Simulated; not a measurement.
# AcSb (CsCl type): a single-point run

The task is a single-point run on AcSb (CsCl type). The structure is shown as the input types it.

Computed with an electronic-structure code (DFT r2SCAN, scalar-relativistic, plane waves, PAW, unless a step's input says otherwise).

## (1) The starting structure

It takes space group Pm-3m (No. 221, cubic). The conventional cell has a = 4.103 Å, b = 4.103 Å, c = 4.103 Å, α = 90.00°, β = 90.00°, γ = 90.00°. Ac (site symmetry m-3m) is surrounded by 8 Sb at 3.55 Å. Around Sb (site symmetry m-3m) lie 8 Ac at 3.55 Å.

Structure file:

```
Ac Sb
1.0
     4.10316    0.00000    0.00000
     0.00000    4.10316    0.00000
     0.00000    0.00000    4.10316
Ac Sb
1 1
Direct
  0.00000 0.00000 0.00000
  0.50000 0.50000 0.50000
```

## (2) The run

The input, input.yaml:

```yaml
crystal:
  lattice:
    - [4.1031619196, 0.0, 0.0]
    - [0.0, 4.1031619196, 0.0]
    - [0.0, 0.0, 4.1031619196]
  atoms:
    - { symbol: Ac, position: [0.0, 0.0, 0.0] }
    - { symbol: Sb, position: [0.5, 0.5, 0.5] }
basis:
  ecutwfc: 600
  ecutrho_ratio: 5
kpoints:
  mp_grid: { grid: [1, 1, 1] }
hamiltonian:
  xc: r2scan
scf:
  occupations: { method: gaussian, width: 0.05 }
  max_iter: 80
output:
  forces: true
  stress: true
```

Command:

```console
> dft run input.yaml --threads 2 --pin off --max-ram 3072MiB --backend cpu --events-out ev --progress --plain --runs-dir out
```

What happens when this is run?

The run converged and reported no error. It gives a pressure of 18 GPa, which is large; a structure far from rest gives such values too, whatever the setting.

Look at the input: kpoints.mp_grid.grid is [1, 1, 1]. Band dispersion is ignored when only one k-point is used.

To check: set kpoints.mp_grid.grid to [8, 8, 8].

Of two timed runs behind this (inputs of 2 atoms), the shorter took 2.9 s of wall time and the longer 7.7 s, on 2 threads of Arm Neoverse V1. For example: r2SCAN single point, 7.7 s. The hosts were shared with other jobs. The program was a development build.
